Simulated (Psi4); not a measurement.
**C3F6 (hexafluoropropylene): r2SCAN/def2-TZVP (density fitting)**

What is the vertical ionisation energy of C3F6 (hexafluoropropylene) at r2SCAN/def2-TZVP (density fitting)? 

The calculation is run with Psi4 1.11.

**1. The system as given**

The species is C3F6 (9 atoms), meant as a singlet with charge 0. As SMILES, `FC(F)=C(F)C(F)(F)F`. The shape is that of a PBE0-D4/def2-TZVP optimisation.

Bond lengths: F1–C2 1.301 Å, C2–F3 1.303 Å, C2–C4 1.326 Å, C4–F5 1.331 Å, C4–C6 1.496 Å, C6–F7 1.336 Å, C6–F8 1.336 Å, C6–F9 1.328 Å. Some angles: F1–C2–F3 112.0°, F1–C2–C4 125.6°, F3–C2–C4 122.4°, C2–C4–F5 119.2°, C2–C4–C6 127.4°, F5–C4–C6 113.4°, C4–C6–F7 110.5°, C4–C6–F8 110.5°, C4–C6–F9 111.9°, F7–C6–F8 107.1°.

**2. A single-point energy at r2SCAN/def2-TZVP (density fitting)**

The input, input.json:

```json
{
 "schema_name": "qcschema_input",
 "schema_version": 1,
 "molecule": {
  "schema_name": "qcschema_molecule",
  "schema_version": 2,
  "symbols": ["F", "C", "F", "C", "F", "C", "F", "F", "F"],
  "geometry": [3.82389861, -0.51236144, 1.12108002, 2.47888604, -0.15089463, -0.90412057, 3.87051815, -0.06659395, -2.93444232, -0.0131147, 0.10958522, -0.97313337, -1.14727163, 0.47037173, -3.18885614, -1.80614354, 0.04860376, 1.21178688, -3.49644686, -1.80308218, 0.91710299, -3.09486117, 2.21430548, 1.35827845, -0.6154838, -0.30993398, 3.39228516],
  "molecular_charge": 0,
  "molecular_multiplicity": 1,
  "fix_symmetry": "c1",
  "fix_com": true,
  "fix_orientation": true
 },
 "driver": "energy",
 "model": {
  "method": "r2scan",
  "basis": "def2-TZVP"
 },
 "keywords": {
  "puream": true,
  "e_convergence": 1e-09,
  "d_convergence": 1e-08,
  "scf_type": "df",
  "dft_radial_points": 99,
  "dft_spherical_points": 590
 }
}
```

Run with:

```
$ psi4 --qcschema input.json -n 1 --memory 2200MB
```

stdout:

```text
[...]
  Running in c1 symmetry.
[...]
  Nuclear repulsion =  512.614790003591224
[...]
  Multiplicity = 1
[...]
  Nalpha       = 36
  Nbeta        = 36
[...]
    Number of basis functions: 279
[...]
   @DF-RKS iter   1:  -713.18989459987483    4.29325e-02   2.41051e-03 ADIIS/DIIS
[...]
   @DF-RKS iter  12:  -713.34652418826579   -3.21734e-11   5.24167e-09 DIIS
[...]
    Orbital Energies [Eh]
    ---------------------
    Doubly Occupied:
       1A    -24.568402     2A    -24.566584     3A    -24.543634
       4A    -24.540519     5A    -24.536110     6A    -24.536098
       7A    -10.311732     8A    -10.244142     9A    -10.161467
      10A     -1.302210    11A     -1.296938    12A     -1.240395
      13A     -1.229578    14A     -1.212420    15A     -1.206113
      16A     -0.807791    17A     -0.710122    18A     -0.642169
      19A     -0.603693    20A     -0.594636    21A     -0.578838
      22A     -0.570615    23A     -0.545323    24A     -0.531806
      25A     -0.464940    26A     -0.455049    27A     -0.448102
      28A     -0.446980    29A     -0.443967    30A     -0.437805
      31A     -0.428759    32A     -0.406996    33A     -0.405766
      34A     -0.388042    35A     -0.368061    36A     -0.261767
[...]
  @DF-RKS Final Energy:  -713.34652418826579
   => Energetics <=
    Nuclear Repulsion Energy =            512.6147900035912244
    One-Electron Energy =               -2008.8844686058428124
    Two-Electron Energy =                 861.7808941638902525
    DFT Exchange-Correlation Energy =     -78.8577397499044679
    Empirical Dispersion Energy =           0.0000000000000000
    VV10 Nonlocal Energy =                  0.0000000000000000
    Total Energy =                       -713.3465241882657892
[...]
 Multipole Moments:
 ------------------------------------------------------------------------------------
     Multipole            Electronic (a.u.)      Nuclear  (a.u.)        Total (a.u.)
 ------------------------------------------------------------------------------------
 L = 1.  Multiply by 2.5417464519 to convert [e a0] to [Debye]
 Dipole X            :          2.4122725           -1.9790535            0.4332190
 Dipole Y            :         -0.0141600           -0.0218830           -0.0360429
 Dipole Z            :         -2.0663559            1.9962311           -0.0701249
 Magnitude           :                                                    0.4403354
[...]
```

The result, in JSON:

```text
{
 "driver": "energy",
 "model": {
  "method": "r2scan",
  "basis": "def2-TZVP"
 },
 "success": true,
 "return_result": -713.3465241882658,
 "properties": {
  "calcinfo_nbasis": 279,
  "calcinfo_nmo": 279,
  "calcinfo_nalpha": 36,
  "calcinfo_nbeta": 36,
  "calcinfo_natom": 9,
  "nuclear_repulsion_energy": 512.6147900035912,
  "return_energy": -713.3465241882658,
  "scf_one_electron_energy": -2008.8844686058428,
  "scf_two_electron_energy": 861.7808941638903,
  "scf_xc_energy": -78.85773974990447,
  "scf_dipole_moment": [0.43321900527273094, -0.036042928386805735, -0.07012485058068796],
  "scf_total_energy": -713.3465241882658,
  "scf_iterations": 12
 }
}
```

Wall time 3 min (1 thread of AMD EPYC 7R43 (Zen 3), shared host); peak memory 1.7 GiB.

**3. The doublet cation: energy and forces at U-r2SCAN/def2-TZVP (density fitting)**

The input, run_ase.py:

```python
import numpy as np
from ase.calculators.psi4 import Psi4
from ase import Atoms

atoms = Atoms(['F', 'C', 'F', 'C', 'F', 'C', 'F', 'F', 'F'], positions=[
    [2.023520, -0.271130, 0.593250],
    [1.311770, -0.079850, -0.478440],
    [2.048190, -0.035240, -1.552840],
    [-0.006940, 0.057990, -0.514960],
    [-0.607110, 0.248910, -1.687470],
    [-0.955770, 0.025720, 0.641250],
    [-1.850240, -0.954150, 0.485310],
    [-1.637730, 1.171760, 0.718770],
    [-0.325700, -0.164010, 1.795120],
])
calc = Psi4(atoms=atoms, method='r2scan', basis='def2-TZVP', memory='2200MB', num_threads=1, charge=1, multiplicity=2, label='psi4-calc', reference='uks')
calc.psi4.set_options({'puream': True, 'e_convergence': 1e-09, 'd_convergence': 1e-08, 'scf_type': 'df', 'dft_radial_points': 99, 'dft_spherical_points': 590, 'maxiter': 100})
atoms.calc = calc

forces = atoms.get_forces()
print(f'energy: {atoms.get_potential_energy():.6f} eV')
print('forces / eV A^-1')
print(np.round(forces, 5))
```

Run with:

```
$ python run_ase.py
```

psi4-calc.dat:

```text
[...]
  Running in c1 symmetry.
[...]
  Nuclear repulsion =  512.614789638362709
[...]
  Multiplicity = 2
[...]
  Nalpha       = 36
  Nbeta        = 35
[...]
    Number of basis functions: 279
[...]
   @DF-UKS iter   1:  -712.87791590655820    3.54911e-01   1.85671e-03 DIIS/ADIIS
[...]
   @DF-UKS iter  16:  -712.95932602149060   -1.98952e-11   7.31690e-09 DIIS
[...]
   @S^2 Observed:                7.538071715E-01
[...]
  @DF-UKS Final Energy:  -712.95932602149060
   => Energetics <=
    Nuclear Repulsion Energy =            512.6147896383627085
    One-Electron Energy =               -1991.3616877510253289
    Two-Electron Energy =                 844.2105543255504472
    DFT Exchange-Correlation Energy =     -78.4229822343784662
    Empirical Dispersion Energy =           0.0000000000000000
    VV10 Nonlocal Energy =                  0.0000000000000000
    Total Energy =                       -712.9593260214905968
  UHF NO Occupations:
  HONO-2 :   34  A 1.9993979
  HONO-1 :   35  A 1.9993177
[...]
 Multipole Moments:
 ------------------------------------------------------------------------------------
     Multipole            Electronic (a.u.)      Nuclear  (a.u.)        Total (a.u.)
 ------------------------------------------------------------------------------------
 L = 1.  Multiply by 2.5417464519 to convert [e a0] to [Debye]
 Dipole X            :          1.0145767            0.2371042            1.2516810
 Dipole Y            :         -0.0359894            0.0026219           -0.0333675
 Dipole Z            :         -0.6027311           -0.2391986           -0.8419297
 Magnitude           :                                                    1.5088619
[...]
  -Total Gradient:
     Atom            X                  Y                   Z
    ------   -----------------  -----------------  -----------------
       1        0.030473322516    -0.006131163632     0.027353629409
       2       -0.143600857894     0.014012650318     0.005027275301
       3        0.027622486155     0.000085314820    -0.026012162153
       4        0.104807437347    -0.015482152984     0.043918631878
       5       -0.026987443847     0.006653609565    -0.035323816561
       6        0.040704826445     0.000675021692    -0.043421999838
       7       -0.012717517160    -0.001220151665     0.010334187248
       8       -0.012448210587     0.001447296743     0.010610053185
       9       -0.007871957012    -0.000046501882     0.007583538292
[...]
```

Standard output:

```text
energy: -19400.611440 eV
forces / eV A^-1
[[-1.56700e+00  3.15280e-01 -1.40658e+00]
 [ 7.38425e+00 -7.20560e-01 -2.58510e-01]
 [-1.42041e+00 -4.39000e-03  1.33760e+00]
 [-5.38942e+00  7.96120e-01 -2.25839e+00]
 [ 1.38775e+00 -3.42140e-01  1.81642e+00]
 [-2.09313e+00 -3.47100e-02  2.23285e+00]
 [ 6.53960e-01  6.27400e-02 -5.31410e-01]
 [ 6.40110e-01 -7.44200e-02 -5.45590e-01]
 [ 4.04790e-01  2.39000e-03 -3.89960e-01]]
```

Run time: 7 min. Hardware: 1 thread of AMD EPYC 7R43 (Zen 3), shared host; peak memory 1.7 GiB.

**4. Summary of results**

Level: r2SCAN/def2-TZVP (density fitting).

| quantity | value |
| --- | --- |
| singlet C3F6: total energy | -713.34652 Eh |
| singlet C3F6: dipole moment | 1.12 D |
| singlet C3F6: HOMO energy | -7.12 eV |
| singlet C3F6: LUMO energy | -1.23 eV |
| singlet C3F6: HOMO–LUMO gap | 5.89 eV |
| doublet cation: total energy | -712.95933 Eh |
| doublet cation: HOMO energy (highest over α and β) | -15.54 eV |
| doublet cation: LUMO energy (lowest over α and β) | -13.85 eV |
| doublet cation: ⟨S²⟩ | 0.754 |
| doublet cation: largest force on an atom | 7.424 eV/Å |
| vertical ionisation energy (to the doublet cation) | 10.536 eV |

**Reading.** Removing an electron at fixed nuclei costs 10.54 eV (243 kcal/mol). −ε(HOMO) before ionisation, 7.12 eV, is 3.41 eV below this ionisation energy.
